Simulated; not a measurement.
# BrNO: how energies converge with the basis set

The task here is to estimate one member of a computed series from the others.

Program: an electronic-structure code, Gaussian basis. Level of theory: one geometry, several basis sets. These are calculated values, not measurements.

Levels to be run: PBE0-D4/def2-SVP; ωB97M-V/def2-SVP; PBE0-D4/def2-QZVPP; ωB97M-V/def2-QZVPP; the functionals' def2-TZVPP values are taken from earlier runs.

## The geometry

All runs share one geometry, relaxed beforehand with PBE0-D4 in a triple-zeta def2 set.

SMILES `O=NBr`, 3 atoms, charge 0, spin multiplicity 1.

Atoms are counted from 1 here; the program's logs count them from 0.

Bond lengths: O1–N2 1.126 Å, N2–Br3 2.117 Å. Angles: O1–N2–Br3 114.9°.

Set-up of the first run:

Contents of in.yaml:

```yaml
crystal:
  periodic: [false, false, false]
  atoms:
    - {symbol: O, position_ang: [0.942060, -0.646173, 0.448748]}
    - {symbol: N, position_ang: [-0.044642, -0.636516, -0.092775]}
    - {symbol: Br, position_ang: [-0.897418, 1.282689, -0.355972]}
basis:
  gaussian: {orbitals: def2-SVP}
hamiltonian: {xc: pbe0, dispersion: d4}
output: {orbitals: {seedname: orbitals}}
```

Run with:

```
dft run in.yaml --threads 4 --pin off --events-out ev --progress --plain --max-ram 10444MiB
```

Steps of the session up to this table: PBE0-D4 in def2-SVP; ωB97M-V in def2-SVP; PBE0-D4 in def2-QZVPP; ωB97M-V in def2-QZVPP.

One table of the session follows, with a row left open; its other results are not shown here.

```
functional       basis  HOMO (eV)  LUMO (eV)
   PBE0-D4    def2-SVP      -8.00      -3.63
   PBE0-D4  def2-TZVPP      -8.15      -3.70
   PBE0-D4  def2-QZVPP          ?          ?
   ωB97M-V    def2-SVP     -10.05      -1.09
   ωB97M-V  def2-TZVPP     -10.20      -1.22
   ωB97M-V  def2-QZVPP     -10.22      -1.25
```

Q: Estimate the row for PBE0-D4, def2-QZVPP from the others.

As computed: HOMO (eV): -8.16; LUMO (eV): -3.71. In the column «HOMO (eV)» it lies between ωB97M-V, def2-SVP (-10.05) and PBE0-D4, def2-TZVPP (-8.15).

Wall times with 3 atoms in the input: PBE0-D4/def2-SVP single point, 0.4 s; PBE0-D4/def2-TZVPP single point, 0.6 s; PBE0-D4/def2-QZVPP single point, 1.4 s; wB97M-V/def2-SVP single point, 1.6 s; wB97M-V/def2-TZVPP single point, 2.3 s; wB97M-V/def2-QZVPP single point, 3.8 s. They ran on 4 threads of Arm Neoverse V1. This isn't a like-for-like benchmark. The hosts were shared, and the program was a development build.
